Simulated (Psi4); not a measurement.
# CH2NOSi (SMILES O=C=N[SiH2]), step by step, part 2 of 3

Psi4 1.11.

## Step 4: The singlet cation: a structure relaxation at MP2/def2-SVPD (density fitting, density fitting for correlation) (run 3)

Contents of ch2nosi.inp:

```
memory 1600 mb

molecule molecule1 {
  1 1
  O      1.107003    -2.050421     1.634592
  C      0.656112    -1.193655     0.957180
  N      0.217157    -0.288745     0.280986
  Si    -0.696288     0.613125    -0.894134
  H      0.250658     1.233270    -1.850022
  H     -1.496482     1.636667    -0.182080
  symmetry c1
}

set {
  reference       rhf
  geom_maxiter    50
  num_frozen_docc 8
}

E, wfn = optimize("mp2/def2-SVPD", return_wfn=True)
```

Run with:

```console
$ psi4 ch2nosi.inp ch2nosi.out -n 1
```

ch2nosi.out:

```text
Psi4 1.11 release

gradient() will perform analytic gradient computation.
    SCF Algorithm Type (re)set to DF.

   => Loading Basis Set <=

    Name: DEF2-SVPD
    Role: ORBITAL
    Keyword: BASIS

         ---------------------------------------------------------
                                   SCF
                              RHF Reference
                        1 Threads,   1525 MiB Core
         ---------------------------------------------------------

  ==> Geometry <==

    Molecular point group: c1
    Full point group: C1

    Geometry (in Angstrom), charge = 1, multiplicity = 1:

       Center              X                  Y                   Z               Mass
    ------------   -----------------  -----------------  -----------------  -----------------
         O            0.997473964496    -1.618173539446     1.433136952504    15.994914619570
         C            0.546582964496    -0.761407539446     0.755724952504    12.000000000000
         N            0.107627964496     0.143502460554     0.079530952504    14.003074004430
         SI          -0.805817035504     1.045372460554    -1.095589047496    27.976926534650
         H            0.141128964496     1.665517460554    -2.051477047496     1.007825032230
         H           -1.606011035504     2.068914460554    -0.383535047496     1.007825032230

  Running in c1 symmetry.

  Rotational constants: A =      3.76833  B =      0.08345  C =      0.08281 [cm^-1]
  Rotational constants: A = 112971.67189  B =   2501.86968  C =   2482.56544 [MHz]
  Nuclear repulsion =  128.217085007143339

  Charge       = 1
  Multiplicity = 1
  Electrons    = 36
  Nalpha       = 18
  Nbeta        = 18

  ==> Algorithm <==

  SCF Algorithm Type is DF.
  DIIS enabled.
  MOM disabled.
  Fractional occupation disabled.
  Guess Type is SAD.
  Energy threshold   = 1.00e-10
  Density threshold  = 1.00e-10
  Integral threshold = 1.00e-12

  ==> Primary Basis <==

  Basis Set: DEF2-SVPD
    Blend: DEF2-SVPD
    Number of shells: 43
    Number of basis functions: 103
    Number of Cartesian functions: 111
    Spherical Harmonics?: true
    Max angular momentum: 2

   => Loading Basis Set <=

    Name: (DEF2-SVPD AUX)
    Role: JKFIT
    Keyword: DF_BASIS_SCF

  ==> Integral Setup <==

  DFHelper Memory: AOs need 0.034 GiB; user supplied 1.118 GiB.
  SCF_SUBTYPE=INCORE selected. In-core MEM_DF algorithm will be used.
  Using in-core AOs.

  ==> MemDFJK: Density-Fitted J/K Matrices <==

    J tasked:                   Yes
    K tasked:                   Yes
    wK tasked:                   No
    Memory [MiB]:              1144
    Algorithm:                 Core
    Schwarz Cutoff:           1E-12
    Mask sparsity (%):       2.3565
    Fitting Condition:        1E-10

   => Auxiliary Basis Set <=

  Basis Set: (DEF2-SVPD AUX)
    Blend: DEF2-UNIVERSAL-JKFIT
    Number of shells: 125
    Number of basis functions: 393
    Number of Cartesian functions: 470
    Spherical Harmonics?: true
    Max angular momentum: 4

  Minimum eigenvalue in the overlap matrix is 1.0013697443E-04.
  Reciprocal condition number of the overlap matrix is 1.3889260132E-05.
    Using symmetric orthogonalization.

  ==> Pre-Iterations <==

  SCF Guess: Superposition of Atomic Densities via on-the-fly atomic UHF (no occupation information).

   -------------------------
    Irrep   Nso     Nmo
   -------------------------
     A        103     103
   -------------------------
    Total     103     103
   -------------------------

  ==> Iterations <==

                           Total Energy        Delta E     RMS |[F,P]|

   @DF-RHF iter SAD:  -456.03509908916891   -4.56035e+02   0.00000e+00
   @DF-RHF iter   1:  -456.63090781811127   -5.95809e-01   4.72012e-03 DIIS/ADIIS
   @DF-RHF iter   2:  -456.70570092914244   -7.47931e-02   3.41252e-03 DIIS/ADIIS
   @DF-RHF iter   3:  -456.75118653996071   -4.54856e-02   5.83985e-04 DIIS/ADIIS
   @DF-RHF iter   4:  -456.75289368665676   -1.70715e-03   2.29420e-04 DIIS/ADIIS
   @DF-RHF iter   5:  -456.75322371426620   -3.30028e-04   5.25456e-05 DIIS
   @DF-RHF iter   6:  -456.75325469605963   -3.09818e-05   1.77492e-05 DIIS
   @DF-RHF iter   7:  -456.75326040946561   -5.71341e-06   7.35533e-06 DIIS
   @DF-RHF iter   8:  -456.75326184330078   -1.43384e-06   3.83074e-06 DIIS
   @DF-RHF iter   9:  -456.75326232117902   -4.77878e-07   1.10330e-06 DIIS
   @DF-RHF iter  10:  -456.75326235203244   -3.08534e-08   2.78437e-07 DIIS
   @DF-RHF iter  11:  -456.75326235389139   -1.85895e-09   9.92701e-08 DIIS
   @DF-RHF iter  12:  -456.75326235413650   -2.45109e-10   2.94163e-08 DIIS
   @DF-RHF iter  13:  -456.75326235415548   -1.89857e-11   5.46222e-09 DIIS
   @DF-RHF iter  14:  -456.75326235415588   -3.97904e-13   1.38170e-09 DIIS
   @DF-RHF iter  15:  -456.75326235415628   -3.97904e-13   6.50742e-10 DIIS
   @DF-RHF iter  16:  -456.75326235415696   -6.82121e-13   1.62299e-10 DIIS
   @DF-RHF iter  17:  -456.75326235415673    2.27374e-13   3.63574e-11 DIIS
  Energy and wave function converged.

  ==> Post-Iterations <==

    Orbital Energies [Eh]
    ---------------------

    Doubly Occupied:

       1A    -69.129157     2A    -20.820560     3A    -15.820245
       4A    -11.637286     5A     -6.485598     6A     -4.597078
       7A     -4.593976     8A     -4.593363     9A     -1.635922
      10A     -1.457822    11A     -1.065954    12A     -0.913482
      13A     -0.863188    14A     -0.849119    15A     -0.837360
      16A     -0.763873    17A     -0.672082    18A     -0.659039

    Virtual:

[... 7 lines left out ...]
    Final Occupation by Irrep:
[... 9 lines left out ...]
    Nuclear Repulsion Energy =            128.2170850071433392
[... 1 line left out ...]
    Two-Electron Energy =                 290.1801358147849896
[... 15 lines left out ...]
 Dipole X            :         -0.3372279           -1.3863698           -1.7235977
[... 1 line left out ...]
 Dipole Z            :          0.0970725           -2.2999795           -2.2029071
[... 79 lines left out ...]
   Convergence cutoff =     1E-06
[... 30 lines left out ...]
    CGRSolver converged.
[... 22 lines left out ...]
	 Singles Energy            =      -0.0000000000000000 [Eh]
[... 1 line left out ...]
	 Opposite-Spin Energy      =      -0.4185322304175041 [Eh]
[... 1 line left out ...]
	 Total Energy              =    -457.3186889248094076 [Eh]
[... 6 lines left out ...]
	 SCS Opposite-Spin Energy  =      -0.5022386765010048 [Eh]
[... 1 line left out ...]
	 SCS Total Energy          =    -457.3044658107361329 [Eh]
[... 57 lines left out ...]
	Measures of convergence in internal coordinates in au.
[... 6 lines left out ...]
	  Convergence Criteria     1.00e-06 *    3.00e-04 *             o    1.20e-03 *             o
[... 76 lines left out ...]
   @DF-RHF iter   0:  -456.70346996431209   -4.56703e+02   8.05308e-06
[... 1 line left out ...]
   @DF-RHF iter   2:  -456.70346742444576   -5.45776e-09   2.57554e-07 DIIS
[... 1 line left out ...]
   @DF-RHF iter   4:  -456.70346742551897   -1.48361e-10   5.27054e-08 DIIS
[... 1 line left out ...]
   @DF-RHF iter   6:  -456.70346742557433   -9.83391e-12   1.16046e-08 DIIS
[... 1 line left out ...]
   @DF-RHF iter   8:  -456.70346742558041   -8.52651e-13   4.03459e-09 DIIS
[... 1 line left out ...]
   @DF-RHF iter  10:  -456.70346742558166   -1.70530e-13   4.27316e-10 DIIS
[... 1 line left out ...]
   @DF-RHF iter  12:  -456.70346742558161    1.70530e-13   4.74320e-11 DIIS
[... 25 lines left out ...]
    Final Occupation by Irrep:
[... 9 lines left out ...]
    Nuclear Repulsion Energy =            133.7455938263750284
[... 1 line left out ...]
    Two-Electron Energy =                 295.7472716163792938
[... 15 lines left out ...]
 Dipole X            :          1.3577566           -3.2479110           -1.8901543
[... 1 line left out ...]
 Dipole Z            :         -0.4591107            0.0566761           -0.4024346
[... 24 lines left out ...]
         H           -1.179233984055     2.134746168066    -0.937131231854     1.007825032230

  Nuclear repulsion =  133.745593826375028
  Reference energy  = -456.703467425581607

  => Iterations <=

             Iter  Converged  Remaining    Residual
  CGR           1          0          1   1.757E-01
  CGR           2          0          1   5.378E-02
  CGR           3          0          1   2.360E-02
  CGR           4          0          1   7.959E-03
  CGR           5          0          1   3.152E-03
  CGR           6          0          1   1.278E-03
  CGR           7          0          1   6.624E-04
  CGR           8          0          1   3.084E-04
  CGR           9          0          1   9.501E-05
  CGR          10          0          1   2.338E-05
  CGR          11          0          1   6.407E-06
  CGR          12          0          1   1.703E-06
  CGR          13          1          0   5.260E-07

    CGRSolver converged.

   => Auxiliary Basis Set <=

  Basis Set: (DEF2-SVPD AUX)
    Blend: DEF2-UNIVERSAL-JKFIT
    Number of shells: 125
    Number of basis functions: 393
    Number of Cartesian functions: 470
    Spherical Harmonics?: true
    Max angular momentum: 4

	-----------------------------------------------------------
	 ==================> DF-MP2 Energies <====================
	-----------------------------------------------------------
	 Reference Energy          =    -456.7034674255816071 [Eh]
	 Singles Energy            =      -0.0000000000000000 [Eh]
	 Same-Spin Energy          =      -0.1483998980142713 [Eh]
	 Opposite-Spin Energy      =      -0.4241554800758977 [Eh]
	 Correlation Energy        =      -0.5725553780901690 [Eh]
	 Total Energy              =    -457.2760228036717649 [Eh]
	-----------------------------------------------------------
	 ================> DF-SCS-MP2 Energies <==================
	-----------------------------------------------------------
	 SCS Same-Spin Scale       =       0.3333333333333333 [-]
	 SCS Opposite-Spin Scale   =       1.2000000000000000 [-]
	 SCS Same-Spin Energy      =      -0.0494666326714238 [Eh]
	 SCS Opposite-Spin Energy  =      -0.5089865760910771 [Eh]
	 SCS Correlation Energy    =      -0.5584532087625009 [Eh]
	 SCS Total Energy          =    -457.2619206343441078 [Eh]
	-----------------------------------------------------------

  -Total Gradient:
     Atom            X                  Y                   Z
    ------   -----------------  -----------------  -----------------
       1       -0.068484652967     0.080484393553     0.014053223242
       2       -0.020584849749    -0.076417379633    -0.062060704424
       3        0.086245314013    -0.005106450111     0.045484956577
       4        0.002621722799     0.003265321857     0.004019380031
       5       -0.000006493145    -0.001079221738    -0.000612668588
       6        0.000208959051    -0.001146663923    -0.000884186837

	total time  =          5 seconds =       0.08 minutes

    			-----------------------------------------

    			 OPTKING 3.0: for geometry optimizations

    			        with contributions from

    			-----------------------------------------

	                            ===> Fragment 1 <==

	 Z (Atomic Numbers)          Masses                          Geom
	       8.000000            15.994915          3.43627459 -1.97620256  0.62163042
	       6.000000            12.000000          1.51507128 -1.92685469 -0.43480525
	       7.000000            14.003074         -0.08701116 -0.23143624 -0.23586497
	      14.000000            27.976927         -2.33634679  1.87078498 -0.05486329
	       1.000000             1.007825         -4.28217293  1.55562696  1.88252645
	       1.000000             1.007825         -2.22842927  4.03408561 -1.77092137

	 - Coordinate -           - BOHR/RAD -       - ANG/DEG -
	 R(1,2)           =         2.193060           1.160518
	 R(2,3)           =         2.341087           1.238850
	 R(3,4)           =         3.084089           1.632030
[... 10 lines of this table left out ...]
	 D(1,2,4,6)       =         1.562641          89.532762

	        --- Internal Coordinate Step in ANG or DEG, aJ/ANG or AJ/DEG ---
	-------------------------------------------------------------------------------
	           Coordinate      Previous         Force          Change          New
	           ----------      --------        ------          ------        ------
	               R(1,2)       1.16052        0.45343       -0.00000       1.16052
	               R(2,3)       1.23885        0.49297        0.00000       1.23885
	               R(3,4)       1.63203        0.00981        0.00000       1.63203
[... 10 lines of this table left out ...]
	           D(1,2,4,6)      89.53276       -0.00019       -0.00160      89.53116
	-------------------------------------------------------------------------------

	                                 ==> Convergence Check <==

	Measures of convergence in internal coordinates in au.

	Criteria marked as inactive (o), active & met (*), and active & unmet ( ).

	----------------------------------------------------------------------------------------------
	   Step    Total Energy     Delta E     Max Force     RMS Force      Max Disp      RMS Disp
	----------------------------------------------------------------------------------------------
	  Convergence Criteria     1.00e-06 *    3.00e-04 *             o    1.20e-03 *             o
	----------------------------------------------------------------------------------------------
	    45    -457.27602280    1.65e-06      2.00e-01      5.78e-02 o    7.66e-04 *    2.67e-04 o  ~
	----------------------------------------------------------------------------------------------

Next Geometry in Ang
	Fragment 1 (Ang)

	    O   1.8184725206  -1.0459190311   0.3290444524
	    C   0.8018481547  -1.0197783767  -0.2300553314
	    N  -0.0459106464  -0.1225686187  -0.1248451091
	   Si  -1.2361847580   0.9899122235  -0.0291622255
	    H  -2.2660031685   0.8233777812   0.9959671408
	    H  -1.1797308156   2.1350215725  -0.9368732089

    Structure for next step:
    Molecular point group: c1
    Full point group: C1

    Geometry (in Angstrom), charge = 1, multiplicity = 1:

    O            1.818357876953    -1.045824392549     0.329074379282
    C            0.801733511064    -1.019683738156    -0.230025404492
    N           -0.046025290097    -0.122473980144    -0.124815182210
    SI          -1.236299401624     0.990006862077    -0.029132298638
    H           -2.266117812148     0.823472419726     0.995997067697
    H           -1.179845459269     2.135116211082    -0.936843282047

PsiException: Could not converge geometry optimization in 50 iterations.

psi4.driver.p4util.exceptions.OptimizationConvergenceError: Could not converge geometry optimization in 50 iterations.

Printing out the relevant lines from the Psithon --> Python processed input file:
    ""","molecule1")
    core.IO.set_default_namespace("molecule1")
    core.set_global_option("REFERENCE", "rhf")
    core.set_global_option("GEOM_MAXITER", 50)
    core.set_global_option("NUM_FROZEN_DOCC", 8)
--> E, wfn = optimize("mp2/def2-SVPD", return_wfn=True)

!-------------------------------------------------------------!
!                                                             !
!  Could not converge geometry optimization in 50 iterations. !
!                                                             !
!-------------------------------------------------------------!

    Psi4 run time: 0:05:16.40

[set-up sections that repeat, and orbital energies of the middle runs, are left out above]
```

It took 5.3 min on 1 thread of Intel Xeon at 2.50GHz (Skylake/Cascade Lake), shared host; peak memory 0.3 GiB.

The run stopped without converging.

## Step 5: The singlet anion: a single-point energy at MP2/def2-SVPD (density fitting, density fitting for correlation) (run 4)

Contents of job.dat:

```
memory 1600 MB

molecule system {
  -1 1
  O      1.107003    -2.050421     1.634592
  C      0.656112    -1.193655     0.957180
  N      0.217157    -0.288745     0.280986
  Si    -0.696288     0.613125    -0.894134
  H      0.250658     1.233270    -1.850022
  H     -1.496482     1.636667    -0.182080
  symmetry c1
}

set reference rhf
set num_frozen_docc 8

e, wfn = energy('mp2/def2-SVPD', return_wfn=True)
print_variables()
```

Run with:

```console
$ psi4 -i job.dat -o job.out -n 1
```

job.out (excerpt; [...] marks lines left out):

```text
[...]
  Running in c1 symmetry.
[...]
  Nuclear repulsion =  128.217085007143339
[...]
  Multiplicity = 1
[...]
  Nalpha       = 19
  Nbeta        = 19
[...]
    Number of basis functions: 103
[...]
   @DF-RHF iter   1:  -456.95378162033381   -9.18683e-01   4.66298e-03 ADIIS/DIIS
[...]
   @DF-RHF iter  14:  -457.06489366495617   -4.37694e-12   4.61221e-09 DIIS
[...]
    Orbital Energies [Eh]
    ---------------------
    Doubly Occupied:
       1A    -68.538029     2A    -20.437150     3A    -15.407248
       4A    -11.230956     5A     -5.903526     6A     -4.014514
       7A     -4.013015     8A     -4.012078     9A     -1.271019
      10A     -1.044878    11A     -0.622827    12A     -0.552700
      13A     -0.476288    14A     -0.474570    15A     -0.391148
      16A     -0.311868    17A     -0.289472    18A     -0.245008
      19A     -0.036168
[...]
  @DF-RHF Final Energy:  -457.06489366495617
   => Energetics <=
    Nuclear Repulsion Energy =            128.2170850071433392
    One-Electron Energy =                -892.0190295789752781
    Two-Electron Energy =                 306.7370509068757087
    Total Energy =                       -457.0648936649561733
[...]
```

Run time: 6.3 s. Hardware: 1 thread of Intel Xeon at 2.50GHz (Skylake/Cascade Lake), shared host; peak memory 0.22 GiB.

(Part 2 of 3 ends here.)
